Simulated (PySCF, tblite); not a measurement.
**C₇H₁₃OPSi: geometry, infrared bands and NMR shifts**

Wanted: the infrared bands and NMR shifts of C₇H₁₃OPSi (`Cc1coc([Si](C)(C)C)p1`), by calculation.

Programs: tblite 0.8.0 and PySCF 2.14.0, with density-fitted response routines of our own. Each step states its level of theory. These are calculated values for one molecule in the gas phase, unless marked as measured. Atoms count from 0, in the outputs and in this text.

### 1 Starting geometry

23 atoms, charge 0, multiplicity 1; geometry from: force field or distance geometry start.

Bonds of the start (Å): C0–C1 1.50, C1–C2 1.35, C2–O3 1.26, O3–C4 1.26, C4–Si5 1.84, Si5–C6 1.88, Si5–C7 1.85, Si5–C8 1.86, C4–P9 1.80, P9–C1 1.82, C0–H10 1.12, C0–H11 1.11, C0–H12 1.10, C2–H13 1.13, C6–H14 1.12, C6–H15 1.11, C6–H16 1.10, C7–H17 1.11, C7–H18 1.11, C7–H19 1.12, C8–H20 1.10, C8–H21 1.13, C8–H22 1.11.

### 2 Optimising the geometry with GFN2-xTB

What the job is given:

```
{"job": {"kind": "relax", "xc": "GFN2-xTB", "basis": "xTB"}, "charge": 0, "multiplicity": 1}
C      4.430400     0.134900    -0.290600
C      2.935000     0.061300    -0.254300
C      2.119900    -0.596200    -1.102800
O      0.874300    -0.559400    -0.940200
C      0.230700    -0.000200    -0.018500
Si    -1.591300     0.022400     0.204500
C     -2.030300    -0.419500     1.981400
C     -2.454800    -1.165900    -0.926000
C     -2.159800     1.774000    -0.043500
P      1.641600     0.706000     0.857800
H      4.834300    -0.000200     0.745900
H      4.721300     1.160500    -0.597000
H      4.873200    -0.610600    -0.963600
H      2.577500    -1.151100    -1.978900
H     -1.580600     0.385200     2.623900
H     -3.123500    -0.428000     2.165800
H     -1.601200    -1.398800     2.255800
H     -1.813000    -1.540900    -1.746300
H     -3.372900    -0.730400    -1.379600
H     -2.794100    -2.016700    -0.278800
H     -3.193800     1.790800    -0.427200
H     -1.467700     2.264500    -0.783000
H     -2.059800     2.345400     0.905200
```

Started as:

```console
$ OMP_NUM_THREADS=1 python probes_run.py task.json out
```

The driver reads the jobs from task.json and runs them one after another.

Standard output:

```text
step      E/eV     max force
  0    -811.58481    8.056
  1    -812.79227    2.890
  2    -813.01146    1.060
  3    -813.11407    0.795
  4    -813.17758    0.542
  5    -813.21664    0.514
  6    -813.24363    0.313
  7    -813.26353    0.440
  8    -813.28439    0.333
  9    -813.29807    0.282
 10    -813.30582    0.192
 11    -813.31139    0.186
 12    -813.31761    0.254
 13    -813.32435    0.245
 14    -813.33035    0.173
 15    -813.33500    0.171
 16    -813.33901    0.149
 17    -813.34291    0.151
 18    -813.34694    0.124
 19    -813.35096    0.134
 20    -813.35445    0.118
 21    -813.35706    0.137
 22    -813.35898    0.105
 23    -813.36053    0.111
 24    -813.36190    0.102
 25    -813.36314    0.084
 26    -813.36427    0.092
 27    -813.36540    0.071
 28    -813.36665    0.075
 29    -813.36793    0.072
 30    -813.36897    0.066
 31    -813.36968    0.049
 32    -813.37017    0.048
 33    -813.37061    0.065
 34    -813.37112    0.078
 35    -813.37183    0.080
 36    -813.37278    0.108
 37    -813.37391    0.096
 38    -813.37494    0.077
 39    -813.37571    0.064
 40    -813.37625    0.065
 41    -813.37659    0.057
 42    -813.37679    0.031
 43    -813.37694    0.027
 44    -813.37711    0.044
 45    -813.37737    0.070
 46    -813.37777    0.081
 47    -813.37834    0.082
 48    -813.37901    0.087
 49    -813.37965    0.074
 50    -813.38020    0.062
 51    -813.38072    0.063
 52    -813.38139    0.098
 53    -813.38256    0.131
 54    -813.38461    0.144
 55    -813.38746    0.170
 56    -813.38965    0.151
 57    -813.38507    0.326
 58    -813.39273    0.102
 59    -813.39357    0.067
 60    -813.39509    0.064
 61    -813.39741    0.076
 62    -813.39858    0.073
 63    -813.39967    0.065
 64    -813.40053    0.072
 65    -813.40141    0.088
 66    -813.40154    0.124
 67    -813.40269    0.042
 68    -813.40301    0.031
 69    -813.40331    0.038
 70    -813.40349    0.041
 71    -813.40378    0.040
 72    -813.40396    0.029
 73    -813.40414    0.036
 74    -813.40438    0.057
 75    -813.40477    0.067
 76    -813.40522    0.046
 77    -813.40556    0.043
 78    -813.40583    0.037
 79    -813.40595    0.058
 80    -813.40621    0.062
 81    -813.40638    0.035
 82    -813.40655    0.014
 83    -813.40661    0.020
 84    -813.40673    0.026
 85    -813.40683    0.022
 86    -813.40694    0.027
 87    -813.40703    0.024
 88    -813.40713    0.023
 89    -813.40724    0.026
 90    -813.40737    0.030
 91    -813.40758    0.033
 92    -813.40791    0.034
 93    -813.40817    0.027
 94    -813.40835    0.024
 95    -813.40853    0.026
 96    -813.40871    0.026
 97    -813.40888    0.031
 98    -813.40904    0.034
 99    -813.40918    0.027
100    -813.40930    0.020
101    -813.40939    0.014
102    -813.40945    0.016
103    -813.40951    0.022
104    -813.40958    0.021
105    -813.40969    0.022
106    -813.40982    0.022
107    -813.40992    0.022
108    -813.41004    0.026
109    -813.41020    0.033
110    -813.41044    0.040
111    -813.41069    0.039
112    -813.41092    0.033
113    -813.41115    0.024
114    -813.41138    0.069
115    -813.41172    0.043
116    -813.41148    0.098
117    -813.41229    0.035
118    -813.41250    0.036
119    -813.41278    0.037
120    -813.41290    0.022
121    -813.41299    0.017
122    -813.41308    0.015
123    -813.41315    0.017
124    -813.41320    0.014
125    -813.41322    0.009
```

Along the way: (not every step is listed)

| step | energy from step 0 (eV) | largest force (eV/Å) |
| --- | --- | --- |
| 0 | 0.0000 | 8.0559 |
| 1 | -1.2075 | 2.8895 |
| 2 | -1.4267 | 1.0598 |
| 3 | -1.5293 | 0.7946 |
| 4 | -1.5928 | 0.5417 |
| 5 | -1.6318 | 0.5138 |
| 6 | -1.6588 | 0.3132 |
| 7 | -1.6787 | 0.4396 |
| 8 | -1.6996 | 0.3334 |
| 19 | -1.7662 | 0.1345 |
| 30 | -1.7842 | 0.0662 |
| 41 | -1.7918 | 0.0567 |
| 52 | -1.7966 | 0.0985 |
| 63 | -1.8149 | 0.0655 |
| 74 | -1.8196 | 0.0568 |
| 85 | -1.8220 | 0.0222 |
| 96 | -1.8239 | 0.0264 |
| 107 | -1.8251 | 0.0221 |
| 118 | -1.8277 | 0.0363 |
| 120 | -1.8281 | 0.0217 |
| 121 | -1.8282 | 0.0175 |
| 122 | -1.8283 | 0.0152 |
| 123 | -1.8283 | 0.0172 |
| 124 | -1.8284 | 0.0136 |
| 125 | -1.8284 | 0.0086 |

Distances of close pairs at the start and the end, largest changes first:

| bond | before (Å) | after (Å) | change (Å) |
| --- | --- | --- | --- |
| O3–C4 | 1.256 | 1.345 | +0.090 |
| C4–P9 | 1.805 | 1.723 | -0.081 |
| C2–O3 | 1.257 | 1.334 | +0.077 |
| C4–Si5 | 1.836 | 1.895 | +0.059 |
| C2–H13 | 1.134 | 1.077 | -0.057 |
| Si5–C8 | 1.858 | 1.908 | +0.050 |
| Si5–C7 | 1.854 | 1.904 | +0.050 |
| C1–P9 | 1.824 | 1.780 | -0.043 |

The final coordinates are the input of the step that follows.

### 3 Harmonic vibrations with GFN2-xTB

What the job is given:

```
{"job": {"kind": "ir", "xc": "GFN2-xTB", "basis": "xTB"}, "charge": 0, "multiplicity": 1}
C      4.243050     0.134030    -0.128860
C      2.760195    -0.014943    -0.215926
C      2.098311    -0.663054    -1.208986
O      0.768080    -0.680445    -1.113369
C      0.331727    -0.035297    -0.016277
Si    -1.544596     0.056294     0.230035
C     -1.924327    -0.355920     2.050693
C     -2.353338    -1.192983    -0.956845
C     -2.109958     1.836467    -0.161199
P      1.587525     0.634898     0.955230
H      4.601599    -0.192361     0.846124
H      4.528527     1.178157    -0.256060
H      4.730500    -0.457374    -0.901372
H      2.513062    -1.168031    -2.064851
H     -1.376691     0.303942     2.716599
H     -2.981967    -0.243725     2.267007
H     -1.643591    -1.375516     2.296338
H     -2.095549    -0.973662    -1.988193
H     -3.435332    -1.168752    -0.874023
H     -2.028240    -2.207265    -0.746512
H     -3.169636     1.966630     0.035485
H     -1.934597     2.090442    -1.202588
H     -1.569506     2.555453     0.447628
```

Standard output:

```text
mode    cm-1     km/mol
  1     -12.3      0.42
  2      55.1      0.49
  3      60.6      0.23
  4      79.0      0.02
  5      93.4      0.01
  6     107.6      0.04
  7     120.3      0.06
  8     140.3      0.66
  9     155.1      0.57
 10     165.1      4.87
 11     188.4      7.01
 12     220.9     11.78
 13     299.2      2.05
 14     300.1      4.94
 15     360.7     23.20
 16     457.1      5.09
 17     534.6      0.48
 18     581.5      1.56
 19     657.3     16.35
 20     708.0      7.78
 21     738.2     13.30
 22     745.1     19.91
 23     751.5     12.27
 24     769.2      5.30
 25     776.8      0.00
 26     792.3      2.76
 27     794.3      2.58
 28     852.5    197.22
 29     855.7    183.94
 30     865.7    273.89
 31     997.5      6.56
 32    1032.8      5.41
 33    1079.8     17.99
 34    1123.9    117.53
 35    1181.5     68.51
 36    1198.8      0.05
 37    1248.9     39.07
 38    1368.0     17.42
 39    1369.7     18.65
 40    1373.7      5.69
 41    1403.1      3.85
 42    1474.6      4.81
 43    1478.4      0.03
 44    1480.0      1.74
 45    1481.0      0.13
 46    1481.5      0.23
 47    1484.2      0.62
 48    1484.8      0.71
 49    1487.9      0.46
 50    1548.0     13.41
 51    2999.1     21.45
 52    3018.0     15.04
 53    3026.8     36.69
 54    3038.3     14.76
 55    3039.5     12.08
 56    3042.1      4.37
 57    3043.1     18.00
 58    3044.3      6.35
 59    3045.5      5.00
 60    3047.6     46.61
 61    3049.6     26.61
 62    3050.5    100.94
 63    3108.4     24.78
```

The strongest bands and the atoms that carry them (share of the mass-weighted mode):

| cm⁻¹ | km/mol | atoms |
| --- | --- | --- |
| 852 | 197.2 | Si5 21 %, H19 18 %, H16 15 %, H17 13 % |
| 856 | 183.9 | Si5 23 %, H22 18 %, H14 14 %, H21 12 % |
| 866 | 273.9 | H18 15 %, H15 14 %, H20 14 %, Si5 13 % |
| 1124 | 117.5 | C4 67 %, H13 13 %, C2 11 % |
| 1182 | 68.5 | C1 34 %, O3 15 %, C4 13 % |
| 1249 | 39.1 | H13 35 %, C1 22 %, C2 18 % |
| 3048 | 46.6 | H19 34 %, H16 29 %, H20 15 % |
| 3050 | 100.9 | H15 52 %, H18 23 %, H20 13 % |

### 4 NMR shieldings: PBE0/pcSseg-1

The job, as its differences from that of step 3:

```diff
@@ -1,2 +1,2 @@
-{"job": {"kind": "ir", "xc": "GFN2-xTB", "basis": "xTB"}, "charge": 0, "multiplicity": 1}
+{"job": {"kind": "nmr", "xc": "PBE0", "basis": "pcSseg-1"}, "charge": 0, "multiplicity": 1}
 C      4.243050     0.134030    -0.128860
```

Method: GIAO PBE0/pcSseg-1 NMR shielding, non-relativistic, gas phase.

Standard output:

```text
coarse grid: 20000 points
cycle   1  E = -979.7650228937  dE =  1.216e+00  |g| = 6.306e-01  |ddm| = 4.487e+00
cycle   2  E = -979.7345057285  dE =  3.052e-02  |g| = 7.371e-01  |ddm| = 1.044e+00
cycle   3  E = -979.8573660688  dE = -1.229e-01  |g| = 1.263e-01  |ddm| = 6.173e-01
cycle   4  E = -979.8601493799  dE = -2.783e-03  |g| = 5.303e-02  |ddm| = 1.522e-01
cycle   5  E = -979.8606950443  dE = -5.457e-04  |g| = 2.101e-02  |ddm| = 6.607e-02
cycle   6  E = -979.8608076567  dE = -1.126e-04  |g| = 5.231e-03  |ddm| = 2.497e-02
cycle   7  E = -979.8608143480  dE = -6.691e-06  |g| = 1.784e-03  |ddm| = 6.582e-03
final grid: 183352 points
cycle   8  E = -979.9301980921  dE = -3.461e-05  |g| = 1.404e-02  |ddm| = 3.157e-02
cycle   9  E = -979.9301502165  dE =  4.788e-05  |g| = 2.072e-02  |ddm| = 2.495e-02
cycle  10  E = -979.9302402622  dE = -9.005e-05  |g| = 2.530e-03  |ddm| = 1.552e-02
cycle  11  E = -979.9302417399  dE = -1.478e-06  |g| = 2.810e-04  |ddm| = 2.118e-03
cycle  12  E = -979.9302417547  dE = -1.480e-08  |g| = 1.644e-04  |ddm| = 5.303e-04
cycle  13  E = -979.9302417615  dE = -6.870e-09  |g| = 3.667e-05  |ddm| = 1.980e-04
cycle  14  E = -979.9302417617  dE = -1.910e-10  |g| = 2.352e-05  |ddm| = 6.324e-05
converged SCF energy = -979.9302417617

GIAO shielding tensors (ppm)
atom      isotropic    diamagn.    paramagn.     s11        s22        s33       span
  0 C      172.110     242.514     -70.404    157.752    169.973    188.605     30.853
  1 C       38.148     277.136    -238.988    -64.257     27.510    151.191    215.448
  2 C       31.246     253.939    -222.693    -53.159     55.489     91.409    144.568
  3 O      -35.176     400.836    -436.013   -251.773    -80.891    227.135    478.907
  4 C      -30.946     267.394    -298.341   -195.014      7.445     94.730    289.744
  5 Si     356.561     882.490    -525.929    337.167    361.558    370.959     33.792
  6 C      185.168     254.602     -69.434    177.849    186.066    191.588     13.739
  7 C      189.691     254.516     -64.825    186.917    188.397    193.760      6.842
  8 C      183.158     254.362     -71.204    174.301    183.662    191.511     17.210
  9 P      136.045     974.154    -838.109   -120.220     87.225    441.129    561.350
 10 H       29.060      27.596       1.464     23.753     27.980     35.446     11.693
 11 H       29.102      27.279       1.823     24.224     27.292     35.790     11.566
 12 H       29.311      26.972       2.339     23.884     28.395     35.654     11.770
 13 H       23.559      33.432      -9.873     20.331     24.018     26.328      5.997
 14 H       31.212      32.463      -1.251     26.432     29.549     37.656     11.223
 15 H       31.553      29.442       2.111     27.074     28.644     38.943     11.869
 16 H       31.442      32.085      -0.642     27.626     28.808     37.893     10.267
 17 H       31.101      32.510      -1.409     26.500     28.776     38.026     11.527
 18 H       31.596      29.340       2.256     26.837     29.073     38.879     12.042
 19 H       31.382      32.289      -0.907     27.454     28.550     38.143     10.690
 20 H       31.572      29.507       2.065     27.365     28.401     38.951     11.587
 21 H       31.433      32.224      -0.791     27.225     29.343     37.729     10.504
 22 H       31.449      32.419      -0.969     26.836     29.798     37.714     10.878
```

Wall time 3.9 min (1 thread, shared host).

The references, computed at this level on geometries of the same kind, shield at (ppm): 1H TMS 31.72, 13C TMS 186.9, 29Si TMS 349.2, 17O H2O 336.1, 31P H3PO4 318.4. Their shielding less the atom's gives the shift. The references are single molecules in the gas phase, so shifts against H2O, NH3 or PH3 are not on the usual liquid scales. Atoms listed in one row are averaged.

| atoms | environment | σ (ppm) | δ (ppm) | δ scaled to CDCl3 |
| --- | --- | --- | --- | --- |
| C4 | substituted aromatic carbon next to the ring oxygen | -30.9 | 217.9 | 210.7 |
| C2 | aromatic CH next to the ring oxygen | 31.2 | 155.7 | 150.0 |
| C1 | substituted aromatic carbon | 38.1 | 148.8 | 143.3 |
| C0 | methyl carbon on an aromatic ring | 172.1 | 14.8 | 12.5 |
| C6, C7, C8 | methyl carbon bonded to Si | 186.0 | 0.9 | -1.0 |
| H13 | hydrogen on an aromatic CH next to the ring oxygen | 23.56 | 8.16 | 7.80 |
| H10, H11, H12 | hydrogen on a methyl carbon on an aromatic ring | 29.16 | 2.56 | 2.52 |
| H14, H15, H16, H17, H18 and 4 more | hydrogen on a methyl carbon bonded to Si | 31.42 | 0.30 | 0.39 |
| O3 | aromatic ring oxygen | -35.2 | 371.3 | – |
| Si5 | silicon bonded to 4 C | 356.6 | -7.4 | – |
| P9 | phosphorus bonded to 2 C, in a 5-membered ring | 136.0 | 182.3 | – |

The scaled column applies a straight-line fit of computed shieldings to shifts measured in CDCl3 (root-mean-square error 0.16 ppm for H, 1.9 ppm for C).

Charges from the same density, by scheme (e):

| atoms | Mulliken | IAO | Hirshfeld | ESP fit |
| --- | --- | --- | --- | --- |
| C0 | -0.13 | -0.42 | -0.12 | -0.65 |
| C1 | -0.67 | -0.24 | -0.08 | 0.34 |
| C2 | 0.27 | 0.01 | 0.00 | -0.29 |
| O3 | -0.34 | -0.20 | -0.05 | -0.06 |
| C4 | -0.40 | -0.33 | -0.09 | -0.21 |
| Si5 | 1.00 | 1.07 | 0.40 | 1.05 |
| C6, C7, C8 | -0.61 | -0.72 | -0.22 | -0.74 |
| P9 | 0.40 | 0.25 | 0.03 | -0.19 |

Mayer bond orders: C0–C1 1.05, C1–C2 1.59, C2–O3 1.08, O3–C4 1.03, C4–Si5 0.77, Si5–C6 0.98, Si5–C7 0.98, Si5–C8 0.98, C4–P9 1.53, P9–C1 1.13.

Ring of atoms C1, C2, O3, C4, P9: NICS(0) -10.9, NICS(1) -11.0, NICS(1)zz -25.0 ppm.

The fields below are evaluated on a grid from the run's orbitals.

Frontier orbitals at PBE0/pcSseg-1, with the share of their density that lies nearest to each atom:

| orbital | energy (eV) | lies on |
| --- | --- | --- |
| HOMO | -6.60 | C4 34 %; P9 27 %; C2 19 % |
| LUMO | -0.92 | P9 36 %; C4 32 %; O3 12 % |

ELF in a plane through or near 11 of the atoms.

Values, 10 rows by 14 columns:
```
0.00 0.00 0.00 0.00 0.00 0.00 0.00 0.00 0.00 0.00 0.00 0.00 0.00 0.00
0.00 0.00 0.00 0.00 0.00 0.01 0.01 0.00 0.00 0.00 0.00 0.00 0.00 0.00
0.00 0.00 0.00 0.00 0.06 0.93 0.93 0.02 0.30 0.09 0.00 0.00 0.00 0.00
0.00 0.00 0.14 0.28 0.06 0.35 0.58 0.03 0.12 0.13 0.12 0.00 0.00 0.00
0.00 0.01 0.31 0.33 0.62 0.37 0.71 0.52 0.15 0.49 0.02 0.00 0.00 0.00
0.00 0.10 0.98 0.68 0.35 0.35 0.49 0.92 0.59 0.28 0.01 0.00 0.00 0.00
0.00 0.01 0.95 0.04 0.67 0.31 0.40 0.06 0.65 0.50 0.99 0.18 0.00 0.00
0.00 0.00 0.00 0.06 1.00 0.28 0.54 0.01 0.85 0.69 0.94 0.06 0.00 0.00
0.00 0.00 0.00 0.00 0.25 0.01 0.00 0.00 0.40 0.20 0.02 0.00 0.00 0.00
0.00 0.00 0.00 0.00 0.00 0.00 0.00 0.00 0.00 0.00 0.00 0.00 0.00 0.00
```
The map spans 14.8 Å across and 10.0 Å up, centred on the molecule. Atoms in the plane (x, y in Å): C0 (-4.2, 0.4), C1 (-2.8, 0.1), C2 (-2.2, -1.1), O3 (-0.9, -1.2), C4 (-0.3, 0.0), Si5 (1.6, 0.0), C7 (2.2, -1.7), P9 (-1.4, 1.3), H12 (-4.8, -0.5), H13 (-2.8, -2.1), H18 (3.3, -1.7).

log10 of the density (e/Å³) in the same plane.

Ten even steps from '0' (-4.0) to '9' (2.2):
```
0000000000000000000000000000
0000000000000000000000000000
0000000001121100000000000000
0000000012333211222100000000
0000112223444323333211000000
0001233234555433443322000000
0012344445666533444432100000
0023455545796544555432100000
0123566666666655555432100000
0124567677666866875432100000
0124566666656766875432100000
0124565567677655565543200000
0013444467678644566654200000
0011233466666544566654200000
0000112455444434566543200000
0000002344333324555433100000
0000001122211112343321000000
0000000001000001222110000000
0000000000000000011000000000
0000000000000000000000000000
```
The map spans 14.8 Å across and 10.0 Å up, centred on the molecule. Atoms in the plane (x, y in Å): C0 (-4.2, 0.4), C1 (-2.8, 0.1), C2 (-2.2, -1.1), O3 (-0.9, -1.2), C4 (-0.3, 0.0), Si5 (1.6, 0.0), C7 (2.2, -1.7), P9 (-1.4, 1.3), H12 (-4.8, -0.5), H13 (-2.8, -2.1), H18 (3.3, -1.7).

On the surface of density 0.002 e/bohr³ the electrostatic potential runs from -0.70 V near O3 to 1.02 V near H13.

### 5 Summary of results

| quantity | value |
| --- | --- |
| strongest single infrared mode (GFN2-xTB) | 866 cm⁻¹, 274 km/mol |
| zero-point energy (GFN2-xTB) | 113.7 kcal/mol |
| 13C shifts against TMS (PBE0/pcSseg-1) | 217.9, 155.7, 148.8, 14.8, 0.9 ppm |
| 1H shifts against TMS (PBE0/pcSseg-1) | 8.16, 2.56, 0.30 ppm |
| 17O shifts against H2O (PBE0/pcSseg-1) | 371.3 ppm |
| 29Si shifts against TMS (PBE0/pcSseg-1) | -7.4 ppm |
| 31P shifts against H3PO4 (PBE0/pcSseg-1) | 182.3 ppm |
| surface potential, least and greatest | -0.70 V and 1.02 V |

**Reading.** The optimisation took 125 steps and gained 1.828 eV; among the bonded pairs, O3–C4 changed most, from 1.256 to 1.345 Å. The lowest mode is slightly imaginary (12i cm⁻¹), a soft motion within the noise of the Hessian, so the minimum is not strictly shown. The strongest single mode, at 866 cm⁻¹, has its largest shares on H18, H15, H20 and Si5 (the list is cut at 4 atoms). GFN2-xTB is a fitted tight-binding method: band positions and strengths are rough. Its intensities can rank the bands wrongly. At PBE0/pcSseg-1: The largest span, 561 ppm, is at P9, where the paramagnetic term is -838 ppm. NICS(1)zz of -25 ppm above the planar ring from C1 marks a diatropic (aromatic) ring current. At PBE0/pcSseg-1, counted by nearest atom on the grid, the HOMO lies on C4 34 %; P9 27 %, the LUMO on P9 36 %; C4 32 %.
